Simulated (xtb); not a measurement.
# C3H9PSi (SMILES P[SiH]1CCC1) at GFN2-xTB

We compute an optimisation with harmonic vibrations of C3H9PSi. 

The results are computed with xtb 6.7.1 later snapshot.

3 further runs of the same task are left out: 3 set aside as unsound or not needed.

## Step 1: The system as given

C3H9PSi: 14 atoms, total charge 0, spin state singlet. As SMILES, `P[SiH]1CCC1`. All atoms were displaced at random from a relaxed shape. The run starts from this shape.

Bond lengths: P1–Si2 2.298 Å, Si2–C3 1.881 Å, C3–C4 1.397 Å, Si2–C5 1.917 Å, C4–C5 1.553 Å, P1–H6 1.325 Å, P1–H7 1.312 Å, Si2–H8 1.474 Å, C3–H9 1.193 Å, C3–H10 1.023 Å, C4–H11 1.051 Å, C4–H12 1.126 Å, C5–H13 1.134 Å, C5–H14 1.188 Å. Some angles: P1–Si2–C3 113.9°, P1–Si2–C5 120.4°, C3–Si2–C5 74.9°, Si2–C3–C4 92.2°, C3–C4–C5 103.0°, Si2–C5–C4 86.2°, P1–Si2–H8 109.8°, C3–Si2–H8 122.3°, C5–Si2–H8 112.3°, Si2–P1–H6 93.2°.

## Step 2: An optimisation with harmonic vibrations at GFN2-xTB

input.xyz

```xyz
14
start
P     -0.95355     0.76604     2.54518
Si    -0.40193    -0.56660     0.75626
C      1.35421    -0.31516     0.13218
C      0.92337    -0.18281    -1.18963
C     -0.59846     0.08419    -1.03609
H     -0.93455     1.87513     1.81992
H     -2.23005     0.61508     2.28290
H     -0.99097    -1.90670     0.93232
H      2.01772    -1.30192     0.22489
H      1.95100     0.45126     0.45252
H      1.02230    -1.00539    -1.83574
H      1.32594     0.62927    -1.85764
H     -1.26684    -0.38693    -1.82180
H     -0.86257     1.23698    -1.15199
```

Command:

```bash
xtb input.xyz --gfn2 --ohess normal > input.out 2> xtb.err
```

What it wrote:

```text
* xtb version 6.7.1
[...]
          :  # basis functions                  41          :
[...]
          :  # electrons                        30          :
[...]
          :  Hamiltonian                  GFN2-xTB          :
[...]
          :  net charge                          0          :
          :  unpaired electrons                  0          :
[...]
   *** convergence criteria satisfied after 14 iterations ***
[...]
   *** GEOMETRY OPTIMIZATION CONVERGED AFTER 8 ITERATIONS ***
[...]
   *** convergence criteria satisfied after 3 iterations ***
[...]
         ::                     SUMMARY                     ::
         :::::::::::::::::::::::::::::::::::::::::::::::::::::
         :: total energy             -15.221501217434 Eh    ::
         :: gradient norm              0.000595586385 Eh/a0 ::
         :: HOMO-LUMO gap              4.404382845031 eV    ::
         ::.................................................::
         :: SCC energy               -15.405893896170 Eh    ::
         :: -> isotropic ES            0.019008193119 Eh    ::
         :: -> anisotropic ES          0.002146525726 Eh    ::
         :: -> anisotropic XC          0.006355884918 Eh    ::
         :: -> dispersion             -0.009327037334 Eh    ::
         :: repulsion energy           0.184392678736 Eh    ::
         :: add. restraining           0.000000000000 Eh    ::
         :: total charge               0.000000000000 e     ::
         :::::::::::::::::::::::::::::::::::::::::::::::::::::
[...]
        15        2.0000           -0.3776900             -10.2775 (HOMO)
        16                         -0.2158318              -5.8731 (LUMO)
[...]
     #   Z          covCN         q      C6AA      α(0)
     1  15          2.882    -0.261   172.482    23.599
     2  14          3.899     0.485    97.086    18.844
     3   6          3.721    -0.159    23.714     6.955
     4   6          4.108    -0.061    21.591     6.600
     5   6          3.719    -0.156    23.642     6.945
     6   1          0.977     0.046     2.364     2.402
     7   1          0.977     0.027     2.626     2.532
     8   1          0.916    -0.061     4.362     3.267
     9   1          0.925     0.017     2.775     2.605
    10   1          0.925     0.027     2.633     2.538
    11   1          0.925     0.020     2.739     2.588
    12   1          0.925     0.023     2.687     2.563
    13   1          0.925     0.025     2.663     2.552
    14   1          0.925     0.028     2.614     2.529
[...]
     #   Z sym  total        # sym  WBO       # sym  WBO       # sym  WBO
 ---------------------------------------------------------------------------
     1  15      3.059 --     7      0.981     6      0.974     2      0.923
     2  14      3.548 --     1      0.923     3      0.869     5      0.869
                             8      0.861
     3   6      3.983 --     4      1.028     9      0.989    10      0.982
                             2      0.869
     4   6      3.995 --     3      1.028     5      1.025    11      0.989
                            12      0.982
     5   6      3.986 --     4      1.025    13      0.985    14      0.981
                             2      0.869
     6   1      0.998 --     1      0.974
     7   1      0.999 --     1      0.981
     8   1      0.996 --     2      0.861
     9   1      1.000 --     3      0.989
[...]
molecular dipole:
                 x           y           z       tot (Debye)
 q only:       -0.188      -0.307      -0.222
   full:       -0.162      -0.062      -0.589       1.562
molecular quadrupole (traceless):
[...]
 projected vibrational frequencies (cm⁻¹)
eigval :       -0.00    -0.00     0.00     0.00     0.00     0.00
eigval :       63.84    73.75   122.57   160.61   401.61   520.28
eigval :      539.61   598.81   656.50   682.00   700.25   716.95
eigval :      730.03   810.72   876.68   988.92   998.90  1054.09
eigval :     1142.23  1158.34  1182.51  1204.41  1222.54  1287.15
eigval :     1467.14  1472.08  1499.66  2179.17  2300.34  2385.21
eigval :     2981.78  2993.99  3004.14  3007.31  3015.11  3024.70
 reduced masses (amu)
[...]
         ::                  THERMODYNAMIC                  ::
         :::::::::::::::::::::::::::::::::::::::::::::::::::::
         :: total free energy         -15.146142680841 Eh   ::
         ::.................................................::
         :: total energy              -15.221501217437 Eh   ::
         :: zero point energy           0.107583986204 Eh   ::
         :: G(RRHO) w/o ZPVE           -0.032225449608 Eh   ::
         :: G(RRHO) contrib.            0.075358536596 Eh   ::
         :::::::::::::::::::::::::::::::::::::::::::::::::::::
[...]
          | TOTAL ENERGY              -15.221501217437 Eh   |
          | TOTAL ENTHALPY            -15.105426468988 Eh   |
          | TOTAL FREE ENERGY         -15.146142680841 Eh   |
          | GRADIENT NORM               0.000595731183 Eh/α |
[...]
```

Standard error:

```text
normal termination of xtb
```

It also wrote xtbopt.xyz:

```text
14
 energy: -15.221501217434 gnorm: 0.000595586385 xtb: 6.7.1
P           -0.96575318968543        0.73858518722629        2.52396658647345
Si          -0.42317325952321       -0.51862033645398        0.74390593133040
C            1.38324456750926       -0.40177046254655        0.11716514196753
C            0.88977743611159       -0.16003644049982       -1.32061638039171
C           -0.60135907748902        0.12182498418455       -1.06072419830636
H           -0.93099693279602        1.94698825440850        1.85024304534441
H           -2.32640820294763        0.60141394883293        2.32080411789515
H           -0.93094891550010       -1.88147125467178        0.96176170862058
H            2.01711829583742       -1.27773819861842        0.22218726295632
H            1.93638770356593        0.44946043166720        0.50965769838664
H            1.01028247974903       -1.05914423741917       -1.92226896792367
H            1.40403326159438        0.65724734377165       -1.82470460252399
H           -1.27331882106513       -0.40754959997641       -1.73158450736301
H           -0.83326450083583        1.18324896012552       -1.13651406462098
```

It took 0.59 s on 1 thread of Arm Neoverse V1, shared host.

## Step 3: What came out

At GFN2-xTB:

| quantity | value |
| --- | --- |
| total energy at the end | -15.22150 Eh |
| dipole moment | 1.56 D |
| HOMO energy | -10.28 eV |
| LUMO energy | -5.87 eV |
| HOMO–LUMO gap | 4.40 eV |
| dispersion energy | -24.49 kJ/mol |
| mean polarisability (D4 model) | 86.5 bohr³ |
| lowest harmonic wavenumber | 64 cm⁻¹ |
| highest harmonic wavenumber | 3025 cm⁻¹ |
| zero-point energy | 282.5 kJ/mol |

**Reading.** At the final geometry: Bond lengths: P1–Si2 2.246 Å, Si2–C3 1.916 Å, C3–C4 1.539 Å, Si2–C5 1.923 Å, C4–C5 1.540 Å, P1–H6 1.384 Å, P1–H7 1.383 Å, Si2–H8 1.471 Å, C3–H9 1.086 Å, C3–H10 1.088 Å, C4–H11 1.089 Å, C4–H12 1.089 Å, C5–H13 1.087 Å, C5–H14 1.089 Å. Some angles: P1–Si2–C3 116.9°, P1–Si2–C5 122.3°, C3–Si2–C5 76.1°, Si2–C3–C4 90.7°, C3–C4–C5 100.5°, Si2–C5–C4 90.4°, P1–Si2–H8 108.5°, C3–Si2–H8 115.5°, C5–Si2–H8 114.6°, Si2–P1–H6 95.6°. All 36 modes are real, so the shape is a minimum at this level.
